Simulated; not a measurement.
# Boron, beta-Sn type under r²SCAN: from relaxation to bulk modulus

Aim: take boron in the beta-Sn type structure, relax it, solve it on a dense k-mesh, switch on spin-orbit coupling, then scale the cell to 7 volumes from 88 to 112 % of the relaxed one and try a fit of the equation of state. The k-meshes are 17×17×12 for the relaxation; 32×32×18 for the dense run; 19×19×11 for spin-orbit coupling; 22×22×12 for the volumes.

Program: an electronic-structure code. Level of theory: DFT r2SCAN, plane waves (500 eV) with PAW, scalar-relativistic; the PAW data stem from PBE, with regenerated cores. These are calculated values, not measurements.

## (1) The structure to begin with

Symmetry: I4_1/amd, No. 141, tetragonal system. Conventional cell: a = 3.694 Å, b = 3.694 Å, c = 2.017 Å, α = 90.00°, β = 90.00°, γ = 90.00°. B (site symmetry -4m2) is surrounded by 6 B at 1.91 to 2.02 Å.

Coordinates:

```
B
1.0
    -1.84711    1.84711    1.00852
     1.84711   -1.84711    1.00852
     1.84711    1.84711   -1.00852
B
2
Cartesian
  0.0000 0.0000 0.0000
  0.0000 1.8471 0.5043
```

## (2) Geometry optimisation

input.yaml reads:

```yaml
crystal:
  lattice:
    - [-1.8471104345, 1.8471104345, 1.0085222972]
    - [1.8471104345, -1.8471104345, 1.0085222972]
    - [1.8471104345, 1.8471104345, -1.0085222972]
  atoms:
    - { symbol: B, position: [0.0, 0.0, 0.0] }
    - { symbol: B, position: [0.75, 0.25, 0.5] }
hamiltonian:
  xc: r2scan
  pseudopotentials:
    kind: paw
    paw:
      B: "pseudopotentials/B.paw"
basis:
  ecutwfc: 500
  fft_grid_basis: typed
kpoints:
  mp_grid: { grid: [17, 17, 12], shift: [0, 0, 0] }
magnetization:
  spin_polarized: false
scf:
  occupations: { method: fermi_dirac, width: 0.1 }
relax:
  max_steps: 60
  f_tol: 0.01
  cell: {}
```

Command:

```console
> dft run input.yaml --threads 1 --pin off --max-ram 3584MiB --backend cpu --events-out ev --progress --plain --runs-dir out
```

The log of the run:

```text
Warning: crystal.symmetry: narrowed to the stabiliser of the k-point mesh — unitary ops 16 → 4; excluded 12 operations that carry a point of the 17×17×12 mesh (shift [0, 0, 0]) off the mesh (the run samples exactly the mesh kpoints.mp_grid names, as under crystal.symmetry.detect: false, and its converged state has the mesh's symmetry, not the crystal's; ε∞, the Born charges and the force constants of a linear response (`dielectric:` by the response, `phonons.method: dfpt`) are averaged over those of the crystal's operations that the state keeps within a tolerance, where `mesh_tensors`, `unaveraged_element` or `gamma_mean_max_change_ev_ang2` stands beside them; a row that `dielectric.field_direction` solves alone is averaged likewise, with nothing beside; a Γ-centred mesh of equal divisions is mapped onto itself by every operation and keeps the whole group, as does a half-shifted one under kpoints.further_shifts: images)
Engine: dft, x86_64-unknown-linux-gnu
Pseudopotentials: kind: paw
Pseudopotential: B, paw, valence charge 3, recommended cutoff 500 eV (meta_gga), <dir>
Functional definition: r2SCAN
  parameter k0 = 0.174
  parameter k1 = 0.065
  parameter a1 = 4.9479
  exchange = r2scan_x(k0 = k0, k1 = k1, a1 = a1)
  correlation = r2scan_c
Crystal: 2 atoms, lattice volume = 13.764 Å³
Basis set: ecut = 500 eV, 343 PW (Γ), exchange–correlation on 96×96×96 points (64 copies of the dense FFT grid, shifted against one another)
Bands: 7, of which v1, the nominal top of the filled ones, is band 3 counted from 1 (2 counted from 0)
Symmetry: 4 space group operations
k-points: 927 of 3468
Non-local potential: B, projectors of the file, l = 0: 2, l = 1: 2, l = 2: 1
PAW form: soft (Blöchl's): semilocal exchange-correlation on the pseudo side does not see the compensation charge
PAW frozen core: B, regenerated for the run's functional (the file was generated under x = pbe(κ = 0.804, μ = 0.2195149727645171), c = pbe(β = 0.06672455060314922))
PAW one-centre angular grid: B, 302 points (default); XC on 160 Gauss nodes
Initial density: superposition of atomic densities (neutral atoms: chi_scale 0, normalization atom), corrected by the library's trained network
Initial wavefunctions: pseudopotential atomic-orbital guess
Functional: x = r2scan, c = r2scan; τ floored in thin density (d = 2e-4 eV/Å³)
SCF iter   1: F=—  HF=-310.039292 eV  |F-HF|=—  |Δ(HF+E_count)|=         —  Δρ=5.83e-3  dr2=2.49e-3  dr2_τ=1.21e-1  ethr=1.77e-3  ⟨swp⟩=4.9  Hψ=45342  notcnv=0
preconditioner: auto → none  [metal: Δε(μ)=0.004 eV  Ē_g=14.901 eV  σ=0.100 eV  W_gap=0.01  n_scr=0 (ndim 8)  ℏωp=24.5 eV  f_vac=0.000  D(μ)=0.76/eV (n_scr^D=4)]
SCF iter   2: F=—  HF=-310.086637 eV  |F-HF|=—  |Δ(HF+E_count)|=   4.73e-2  Δρ=3.99e-3  dr2=1.03e-3  dr2_τ=1.61e-5  ethr=4.14e-5  ⟨swp⟩=2.0  Hψ=20371  notcnv=0  defer=23
SCF iter   3: F=—  HF=-310.088030 eV  |F-HF|=—  |Δ(HF+E_count)|=   1.39e-3  Δρ=1.25e-3  dr2=1.22e-4  dr2_τ=1.00e-5  ethr=1.71e-5  ⟨swp⟩=2.0  Hψ=9849  notcnv=0  defer=23
SCF iter   4: F=—  HF=-310.088129 eV  |F-HF|=—  |Δ(HF+E_count)|=   9.94e-5  Δρ=2.07e-4  dr2=3.83e-6  dr2_τ=4.86e-8  ethr=2.04e-6  ⟨swp⟩=2.1  Hψ=9216  notcnv=0  defer=23
SCF iter   5: F=—  HF=-310.088130 eV  |F-HF|=—  |Δ(HF+E_count)|=   7.05e-7  Δρ=3.00e-5  dr2=8.03e-8  dr2_τ=2.52e-9  ethr=6.38e-8  ⟨swp⟩=1.0  Hψ=6519  notcnv=0  defer=23
SCF iter   6: F=-310.088130 eV  HF=-310.088130 eV  |F-HF|=4.58e-8  |Δ(HF+E_count)|=   2.38e-7  Δρ=1.27e-5  dr2=8.73e-9  dr2_τ=6.84e-10  ethr=1.34e-9  ⟨swp⟩=2.4  Hψ=22015  notcnv=0
SCF 1 converged in 6 iterations: F = -310.088130 eV  dr2 = 8.73e-9
relax step   1: F+E_penalty+E_count = -310.08812999 eV  Δ(F+E_penalty+E_count) = +0.000e0 eV  max|allowed force component| = 2.661e-3 eV/Å  Δτ_max = 0.0000 Å  P = -4.029 GPa  Ω = 13.764 Å³  (6 SCF iters, dr2 threshold 1.00e-7 eV, accepted)
Crystal: 2 atoms, lattice volume = 13.598 Å³
Initial density: handed on by an earlier stage of this run
Initial wavefunctions: those handed on with the density
iter 1 solved again at ethr=9.21e-5 eV; its pass at ethr=3.10e-3 eV (dr2=5.53e-3 eV) is discarded
SCF iter   1: F=—  HF=-310.153954 eV  |F-HF|=—  |Δ(HF+E_count)|=         —  Δρ=7.81e-3  dr2=5.59e-3  dr2_τ=3.65e-4  ethr=9.21e-5  ⟨swp⟩=1.0  Hψ=59969  notcnv=0
preconditioner: auto → none  [metal: Δε(μ)=0.002 eV  Ē_g=15.066 eV  σ=0.100 eV  W_gap=0.00  n_scr=0 (ndim 8)  ℏωp=24.7 eV  f_vac=0.000  D(μ)=0.72/eV (n_scr^D=4)]
SCF iter   2: F=—  HF=-310.153552 eV  |F-HF|=—  |Δ(HF+E_count)|=   4.03e-4  Δρ=3.60e-3  dr2=1.19e-3  dr2_τ=2.81e-6  ethr=9.21e-5  ⟨swp⟩=1.0  Hψ=6489  notcnv=0
SCF iter   3: F=—  HF=-310.153417 eV  |F-HF|=—  |Δ(HF+E_count)|=   1.35e-4  Δρ=1.19e-4  dr2=9.19e-7  dr2_τ=3.07e-8  ethr=1.99e-5  ⟨swp⟩=1.0  Hψ=6489  notcnv=0
SCF iter   4: F=—  HF=-310.153417 eV  |F-HF|=—  |Δ(HF+E_count)|=   1.83e-7  Δρ=1.69e-5  dr2=2.05e-8  dr2_τ=1.05e-9  ethr=3.33e-9  ⟨swp⟩=4.2  Hψ=18274  notcnv=0
SCF iter   5: F=-310.153417 eV  HF=-310.153417 eV  |F-HF|=1.56e-9  |Δ(HF+E_count)|=   4.08e-8  Δρ=3.18e-6  dr2=8.57e-10  dr2_τ=2.38e-11  ethr=3.41e-10  ⟨swp⟩=1.1  Hψ=18862  notcnv=0
SCF 2 converged in 5 iterations: F = -310.153417 eV  dr2 = 8.57e-10
relax step   2: F+E_penalty+E_count = -310.15341662 eV  Δ(F+E_penalty+E_count) = -6.529e-2 eV  max|allowed force component| = 2.040e-2 eV/Å  Δτ_max = 0.0003 Å  P = -3.654 GPa  Ω = 13.598 Å³  energy of the carried Pulay correction = +3.277e-5 eV  (5 SCF iters, dr2 threshold 2.00e-7 eV, accepted)
Crystal: 2 atoms, lattice volume = 13.271 Å³
Basis set: ecut = 500 eV, 327 PW (Γ), exchange–correlation on 96×96×96 points (64 copies of the dense FFT grid, shifted against one another)
iter 1 solved again at ethr=3.97e-4 eV; its pass at ethr=3.10e-3 eV (dr2=2.38e-2 eV) is discarded
SCF iter   1: F=—  HF=-310.313164 eV  |F-HF|=—  |Δ(HF+E_count)|=         —  Δρ=1.68e-2  dr2=2.44e-2  dr2_τ=1.88e-3  ethr=3.97e-4  ⟨swp⟩=1.0  Hψ=62839  notcnv=0
preconditioner: auto → none  [metal: Δε(μ)=0.003 eV  Ē_g=15.406 eV  σ=0.100 eV  W_gap=0.01  n_scr=4 (ndim 8)  ℏωp=25.0 eV  f_vac=0.000  D(μ)=0.61/eV (n_scr^D=4)]
SCF iter   2: F=—  HF=-310.310664 eV  |F-HF|=—  |Δ(HF+E_count)|=   2.50e-3  Δρ=7.71e-3  dr2=5.12e-3  dr2_τ=1.61e-5  ethr=3.97e-4  ⟨swp⟩=1.0  Hψ=6489  notcnv=0
SCF iter   3: F=—  HF=-310.310023 eV  |F-HF|=—  |Δ(HF+E_count)|=   6.41e-4  Δρ=2.41e-4  dr2=3.68e-6  dr2_τ=1.83e-7  ethr=8.53e-5  ⟨swp⟩=1.0  Hψ=6489  notcnv=0
SCF iter   4: F=—  HF=-310.310023 eV  |F-HF|=—  |Δ(HF+E_count)|=   3.45e-7  Δρ=7.07e-5  dr2=2.97e-7  dr2_τ=4.15e-9  ethr=3.33e-9  ⟨swp⟩=5.0  Hψ=20358  notcnv=0
SCF iter   5: F=-310.310024 eV  HF=-310.310024 eV  |F-HF|=2.33e-8  |Δ(HF+E_count)|=   8.18e-7  Δρ=1.42e-5  dr2=2.18e-8  dr2_τ=5.54e-10  ethr=3.33e-9  ⟨swp⟩=4.0  Hψ=17956  notcnv=0
SCF 3 converged in 5 iterations: F = -310.310024 eV  dr2 = 2.18e-8
relax step   3: F+E_penalty+E_count = -310.31002395 eV  Δ(F+E_penalty+E_count) = -1.566e-1 eV  max|allowed force component| = 2.206e-2 eV/Å  Δτ_max = 0.0011 Å  P = -0.949 GPa  Ω = 13.271 Å³  energy of the carried Pulay correction = +9.990e-5 eV  (5 SCF iters, dr2 threshold 2.00e-7 eV, accepted)
[... from here on, the SCF cycles and remarks between the steps are left out ...]
relax step   4: F+E_penalty+E_count = -310.48830908 eV  Δ(F+E_penalty+E_count) = -1.783e-1 eV  max|allowed force component| = 4.668e-2 eV/Å  Δτ_max = 0.0015 Å  P = +4.093 GPa  Ω = 12.980 Å³  energy of the carried Pulay correction = +1.600e-4 eV  (5 SCF iters, dr2 threshold 2.00e-7 eV, accepted)
relax step   5: F+E_penalty+E_count = -310.65612774 eV  Δ(F+E_penalty+E_count) = -1.678e-1 eV  max|allowed force component| = 8.434e-2 eV/Å  Δτ_max = 0.0032 Å  P = +9.762 GPa  Ω = 12.884 Å³  energy of the carried Pulay correction = +1.705e-4 eV  (5 SCF iters, dr2 threshold 2.00e-7 eV, accepted)
relax step   6: F+E_penalty+E_count = -310.90284265 eV  Δ(F+E_penalty+E_count) = -2.467e-1 eV  max|allowed force component| = 2.321e-1 eV/Å  Δτ_max = 0.0102 Å  P = +18.492 GPa  Ω = 13.345 Å³  energy of the carried Pulay correction = +3.776e-5 eV  (5 SCF iters, dr2 threshold 2.00e-7 eV, accepted)
relax step   7: F+E_penalty+E_count = -311.06737450 eV  Δ(F+E_penalty+E_count) = -1.645e-1 eV  max|allowed force component| = 3.516e-1 eV/Å  Δτ_max = 0.0264 Å  P = +10.281 GPa  Ω = 14.476 Å³  energy of the carried Pulay correction = -2.411e-4 eV  (5 SCF iters, dr2 threshold 2.00e-7 eV, accepted)
relax step   8: F+E_penalty+E_count = -311.28250605 eV  Δ(F+E_penalty+E_count) = -2.151e-1 eV  max|allowed force component| = 6.697e-1 eV/Å  Δτ_max = 0.0676 Å  P = +1.785 GPa  Ω = 15.588 Å³  energy of the carried Pulay correction = -4.936e-4 eV  (6 SCF iters, dr2 threshold 2.00e-7 eV, accepted)
relax step   9: F+E_penalty+E_count = -311.59696407 eV  Δ(F+E_penalty+E_count) = -3.145e-1 eV  max|allowed force component| = 5.730e-1 eV/Å  Δτ_max = 0.0924 Å  P = +2.457 GPa  Ω = 16.183 Å³  energy of the carried Pulay correction = -6.260e-4 eV  (6 SCF iters, dr2 threshold 2.00e-7 eV, accepted)
relax step  10: F+E_penalty+E_count = -311.94171038 eV  Δ(F+E_penalty+E_count) = -3.447e-1 eV  max|allowed force component| = 5.025e-2 eV/Å  Δτ_max = 0.1163 Å  P = -7.731 GPa  Ω = 16.831 Å³  energy of the carried Pulay correction = -7.558e-4 eV  (6 SCF iters, dr2 threshold 2.00e-7 eV, accepted)
relax step  11: F+E_penalty+E_count = -312.04519690 eV  Δ(F+E_penalty+E_count) = -1.035e-1 eV  max|allowed force component| = 1.540e-1 eV/Å  Δτ_max = 0.0256 Å  P = +3.277 GPa  Ω = 16.185 Å³  energy of the carried Pulay correction = -6.289e-4 eV  (5 SCF iters, dr2 threshold 2.00e-7 eV, accepted)
relax step  12: F+E_penalty+E_count = -312.04768401 eV  Δ(F+E_penalty+E_count) = -2.487e-3 eV  max|allowed force component| = 5.103e-2 eV/Å  Δτ_max = 0.0076 Å  P = +0.184 GPa  Ω = 16.110 Å³  energy of the carried Pulay correction = -6.087e-4 eV  (5 SCF iters, dr2 threshold 2.00e-7 eV, accepted)
relax step  13: F+E_penalty+E_count = -312.08440821 eV  Δ(F+E_penalty+E_count) = -3.672e-2 eV  max|allowed force component| = 4.460e-2 eV/Å  Δτ_max = 0.0030 Å  P = +0.771 GPa  Ω = 16.664 Å³  energy of the carried Pulay correction = -7.290e-4 eV  (5 SCF iters, dr2 threshold 2.00e-7 eV, accepted)
relax step  14: F+E_penalty+E_count = -312.08460661 eV  Δ(F+E_penalty+E_count) = -1.984e-4 eV  max|allowed force component| = 6.096e-2 eV/Å  Δτ_max = 0.0091 Å  P = +0.138 GPa  Ω = 16.808 Å³  energy of the carried Pulay correction = -7.582e-4 eV  (4 SCF iters, dr2 threshold 2.00e-7 eV, accepted)
relax step  15: F+E_penalty+E_count = -312.08517442 eV  Δ(F+E_penalty+E_count) = -5.678e-4 eV  max|allowed force component| = 2.686e-3 eV/Å  Δτ_max = 0.0041 Å  P = +0.052 GPa  Ω = 16.800 Å³  energy of the carried Pulay correction = -7.568e-4 eV  (4 SCF iters, dr2 threshold 2.00e-7 eV, accepted)
relax step  16: F+E_penalty+E_count = -312.08517489 eV  Δ(F+E_penalty+E_count) = -4.626e-7 eV  max|allowed force component| = 1.068e-4 eV/Å  Δτ_max = 0.0001 Å  P = -0.012 GPa  Ω = 16.809 Å³  energy of the carried Pulay correction = -7.586e-4 eV  (3 SCF iters, dr2 threshold 1.51e-8 eV, accepted)
relax step  17: F+E_penalty+E_count = -312.12737350 eV  Δ(F+E_penalty+E_count) = -4.220e-2 eV  max|allowed force component| = 1.500e-2 eV/Å  Δτ_max = 0.0000 Å  P = +1.766 GPa  Ω = 16.809 Å³  stress off target by 4.20e0 GPa  SCF on the basis re-selected at this cell (its energy is not comparable with the rows above)  (7 SCF iters)
relax step  18: F+E_penalty+E_count = -312.13794584 eV  Δ(F+E_penalty+E_count) = -1.057e-2 eV  max|allowed force component| = 2.818e-3 eV/Å  Δτ_max = 0.0100 Å  P = +0.583 GPa  Ω = 17.446 Å³  energy of the carried Pulay correction = -6.089e-5 eV  (5 SCF iters, dr2 threshold 2.00e-7 eV, accepted)
relax step  19: F+E_penalty+E_count = -312.13984788 eV  Δ(F+E_penalty+E_count) = -1.902e-3 eV  max|allowed force component| = 4.375e-3 eV/Å  Δτ_max = 0.0049 Å  P = +0.191 GPa  Ω = 17.768 Å³  energy of the carried Pulay correction = -1.031e-4 eV  (4 SCF iters, dr2 threshold 2.00e-7 eV, accepted)
relax step  20: F+E_penalty+E_count = -312.14000663 eV  Δ(F+E_penalty+E_count) = -1.587e-4 eV  max|allowed force component| = 3.094e-5 eV/Å  Δτ_max = 0.0012 Å  P = +0.033 GPa  Ω = 17.881 Å³  energy of the carried Pulay correction = -1.204e-4 eV  (4 SCF iters, dr2 threshold 2.00e-7 eV, accepted)
relax step  21: F+E_penalty+E_count = -312.14001097 eV  Δ(F+E_penalty+E_count) = -4.346e-6 eV  max|allowed force component| = 1.601e-4 eV/Å  Δτ_max = 0.0004 Å  P = +0.004 GPa  Ω = 17.913 Å³  energy of the carried Pulay correction = -1.255e-4 eV  (4 SCF iters, dr2 threshold 2.03e-8 eV, accepted)
iter 1 solved again at ethr=7.61e-9 eV; its pass at ethr=3.10e-3 eV (dr2=4.56e-7 eV) is discarded
SCF iter   1: F=—  HF=-312.140221 eV  |F-HF|=—  |Δ(HF+E_count)|=         —  Δρ=6.73e-5  dr2=7.61e-8  dr2_τ=3.84e-7  ethr=7.61e-9  ⟨swp⟩=3.9  Hψ=70347  notcnv=0
preconditioner: auto → none  [metal: Δε(μ)=0.031 eV  Ē_g=15.671 eV  σ=0.100 eV  W_gap=0.08  n_scr=4 (ndim 8)  ℏωp=21.5 eV  f_vac=0.000  D(μ)=0.28/eV (n_scr^D=2)]
SCF iter   2: F=—  HF=-312.140222 eV  |F-HF|=—  |Δ(HF+E_count)|=   1.24e-6  Δρ=3.47e-5  dr2=1.99e-8  dr2_τ=1.73e-8  ethr=1.27e-9  ⟨swp⟩=2.0  Hψ=9313  notcnv=0
SCF iter   3: F=—  HF=-312.140222 eV  |F-HF|=—  |Δ(HF+E_count)|=   3.90e-7  Δρ=1.54e-6  dr2=1.81e-10  dr2_τ=2.40e-11  ethr=3.31e-10  ⟨swp⟩=2.0  Hψ=9420  notcnv=0
SCF iter   4: F=-312.140222 eV  HF=-312.140222 eV  |F-HF|=9.78e-12  |Δ(HF+E_count)|=   1.08e-9  Δρ=2.08e-7  dr2=9.01e-12  dr2_τ=8.48e-13  ethr=1.00e-12  ⟨swp⟩=6.6  Hψ=24185  notcnv=0
SCF 22 converged in 4 iterations: F = -312.140222 eV  dr2 = 9.01e-12
relax step  22: F+E_penalty+E_count = -312.14022241 eV  Δ(F+E_penalty+E_count) = -2.114e-4 eV  max|allowed force component| = 1.135e-4 eV/Å  Δτ_max = 0.0000 Å  P = +0.012 GPa  Ω = 17.913 Å³  stress off target by 4.46e-2 GPa  SCF on the basis re-selected at this cell (its energy is not comparable with the rows above)  (4 SCF iters)
basis re-selected at this cell: Δ(F+E_penalty+E_count) = -2.114e-4 eV, ΔP = +0.009 GPa vs the last step (what re-selecting the basis moved, of the pressure what is left beyond the Pulay correction that the steps carried, after the strain that the cell walked since its last selection, with what the two solves' SCF thresholds leave and, on support functions, any second-order correction that the steps lacked; it is no measure of the basis error at this ecutwfc). This SCF's stress stands 4.46e-2 GPa from its target on what of the cell is left free (relax.cell.stress_tol is 5.00e-2 GPa) and its largest allowed force component is 1.13e-4 eV/Å (relax.f_tol is 1.00e-2 eV/Å): within both
SCF converged after 4 iterations
Free energy (F): -312.140222 eV
Harris-Foulkes:  -312.140222 eV  (|F-HF|=9.78e-12)
Internal energy: -312.130667 eV  (E = F + TS)
E sigma→0 (E₀):  -312.135445 eV
Entropy (-TS):   -0.009555 eV (-4.778 meV/atom)
Fermi energy:    7.076289 eV
--- Per-component energies (eV) ---
  E_band       = -3.677737
  E_kinetic    = 97.495899
  E_local      = -107.397253  (includes V_loc(G=0)·N_el)
  E_nonlocal   = 22.706276
  E_hartree    = 33.456016
  E_xc         = -62.192688
  E_vxc        = -81.729793  (∫ρ·V_xc dr)
  E_paw        = -160.141160  (= ΣΔE_a)
  E_vpaw       = -5.620984  (= ΣTr[D̂ρ^β])
  E_aug_tail   = -0.000003  (compensation charges beyond the density's cutoff)
  E_vtau       = 3.956119  (kinetic-family band-sum trace: ∫τ·v_τ [+ j·A + Jᵃ·Aᵃ] dr)
  E_ewald      = -136.020870
  E_core_change = -0.036884  (= ΣΔE_core)
  E_smearing   = -0.009555  (= −TS)
  E_closure    = 0.000000  (closes the sum)
  Σ components = -312.140222   (vs F -312.140222, Δ=0.00e0)
--- Forces (eV/Å), atoms counted from 1 ---
  atom   1  B      0.00011350    -0.00011350     0.00000000
  atom   2  B     -0.00011350     0.00011350    -0.00000000
  max |Σ_I F_I| component: 0.00e0 eV/Å
--- Stress (GPa, compression-positive) ---
        0.018257      -0.026382       0.003366
       -0.026382       0.018257       0.003366
        0.003366       0.003366       0.000767
  P = ⅓ Tr σ = 0.0124 GPa (0.124 kbar)
--- Relaxed structure (20 steps of the walk, 20 accepted, 2 SCFs on fresh bases) ---
  F+E_penalty+E_count = -312.14022241 eV   max|allowed force component| = 1.135e-4 eV/Å   (the final SCF, on the basis selected at the relaxed cell)
  cell:  # Å, volume = 17.9125 Å³
    - [-2.640094916892548, 2.8240206602603974, 0.7980304861242299]
    - [2.8240206602603974, -2.640094916892548, 0.7980304861242299]
    - [2.0007925767431773, 2.0007925767431773, -0.4611701502733202]
  atoms:
    - { symbol: B, position: [0.06918607593701546, -0.06918607593701546, 0.0] }
    - { symbol: B, position: [0.6808139240629845, 0.31918607593701553, 0.5000000000000001] }
```

It took 6.3 min on 1 thread of Intel Xeon Platinum 8259CL at 2.50GHz (Skylake/Cascade Lake), shared host; peak memory 0.75 GiB.

The steps of the relaxation:

| step | energy change (meV/atom) | largest force (eV/Å) | pressure (GPa) | volume (Å³/atom) |
| --- | --- | --- | --- | --- |
| 1 | 0.00 | 0.0027 | -4.03 | 6.882 |
| 2 | -32.64 | 0.0204 | -3.65 | 6.799 |
| 3 | -110.95 | 0.0221 | -0.95 | 6.636 |
| 4 | -200.09 | 0.0467 | 4.09 | 6.490 |
| 5 | -284.00 | 0.0843 | 9.76 | 6.442 |
| 6 | -407.36 | 0.2321 | 18.49 | 6.672 |
| 7 | -489.62 | 0.3516 | 10.28 | 7.238 |
| 8 | -597.19 | 0.6697 | 1.79 | 7.794 |
| 9 | -754.42 | 0.5730 | 2.46 | 8.092 |
| 10 | -926.79 | 0.0503 | -7.73 | 8.416 |
| 11 | -978.53 | 0.1540 | 3.28 | 8.092 |
| 12 | -979.78 | 0.0510 | 0.18 | 8.055 |
| 13 | -998.14 | 0.0446 | 0.77 | 8.332 |
| 14 | -998.24 | 0.0610 | 0.14 | 8.404 |
| 15 | -998.52 | 0.0027 | 0.05 | 8.400 |
| 16 | -998.52 | 0.0001 | -0.01 | 8.405 |
| 17 | -1019.62 | 0.0150 | 1.77 | 8.405 |
| 18 | -1024.91 | 0.0028 | 0.58 | 8.723 |
| 19 | -1025.86 | 0.0044 | 0.19 | 8.884 |
| 20 | -1025.94 | 0.0000 | 0.03 | 8.941 |
| 21 | -1025.94 | 0.0002 | 0.00 | 8.956 |
| 22 | -1026.05 | 0.0001 | 0.01 | 8.956 |

Steps that repeat a cell are solved on a basis chosen anew, so their changes of energy are no gain of the relaxation.

Changes in the cell that was computed:

|  | before | after | change |
| --- | --- | --- | --- |
| a (Å) | 2.800 | 3.947 | +41.0 % |
| b (Å) | 2.800 | 3.947 | +41.0 % |
| c (Å) | 2.800 | 2.867 | +2.4 % |
| α (°) | 97.45 | 90.00 | -7.6 % |
| β (°) | 97.45 | 90.00 | -7.6 % |
| γ (°) | 137.78 | 156.36 | +13.5 % |
| volume (Å³/atom) | 6.882 | 8.956 | +30.1 % |
| shortest distance (Å) | 1.915 | 1.617 | -15.5 % |
| space group (spins left aside) | I4_1/amd | Cmcm | changed |

## (3) Single point on a dense mesh

input.yaml reads:

```yaml
crystal:
  lattice:
    - [-2.6400949169, 2.8240206603, 0.7980304861]
    - [2.8240206603, -2.6400949169, 0.7980304861]
    - [2.0007925767, 2.0007925767, -0.4611701503]
  atoms:
    - { symbol: B, position: [0.0691860759, 0.9308139241, 0.0] }
    - { symbol: B, position: [0.6808139241, 0.3191860759, 0.5] }
hamiltonian:
  xc: r2scan
  pseudopotentials:
    kind: paw
    paw:
      B: "pseudopotentials/B.paw"
basis:
  ecutwfc: 500
  fft_grid_basis: typed
kpoints:
  mp_grid: { grid: [32, 32, 18], shift: [0, 0, 0] }
magnetization:
  spin_polarized: false
scf:
  occupations: { method: fermi_dirac, width: 0.1 }
```

Command:

```console
> dft run input.yaml --threads 1 --pin off --max-ram 3584MiB --backend cpu --events-out ev --progress --plain --runs-dir out
```

The log of the run, shortened:

```text
Warning: 4 symmetry operations that the atoms keep within the bar at which the run's group was sought (crystal.symmetry.tolerance 1.0e-5, or twice it) were not taken beside the 4 unitary ones that the detection took (of a slab, those that keep its plane). If the more symmetric cell is [...]
Pseudopotentials: kind: paw
Pseudopotential: B, paw, valence charge 3, recommended cutoff 500 eV (meta_gga), <dir>
Functional definition: r2SCAN
[...]
Crystal: 2 atoms, lattice volume = 17.913 Å³
[...]
Symmetry: 4 space group operations
Space group: C2/c (ITA 15), of the structure as read, at distance tolerance 2.6e-5 Å
k-points: 4770 of 18432
[...]
SCF iter   1: F=—  HF=-312.114354 eV  |F-HF|=—  |Δ(HF+E_count)|=         —  Δρ=1.24e-2  dr2=5.11e-2  dr2_τ=2.55e-1  ethr=1.77e-3  ⟨swp⟩=4.8  Hψ=244933  notcnv=0
[...]
SCF iter   6: F=-312.139129 eV  HF=-312.139129 eV  |F-HF|=4.88e-9  |Δ(HF+E_count)|=   1.19e-7  Δρ=1.36e-5  dr2=1.81e-8  dr2_τ=2.59e-10  ethr=1.67e-9  ⟨swp⟩=2.1  Hψ=62595  notcnv=0
[...]
SCF converged after 6 iterations
Free energy (F): -312.139129 eV
[...]
E sigma→0 (E₀):  -312.133759 eV
Entropy (-TS):   -0.010740 eV (-5.370 meV/atom)
Fermi energy:    7.111899 eV
[...]
```

Run time: 90 s. Hardware: 1 thread of Intel Xeon Platinum 8259CL at 2.50GHz (Skylake/Cascade Lake), shared host; peak memory 1.4 GiB.

[end of part 1 of 2]
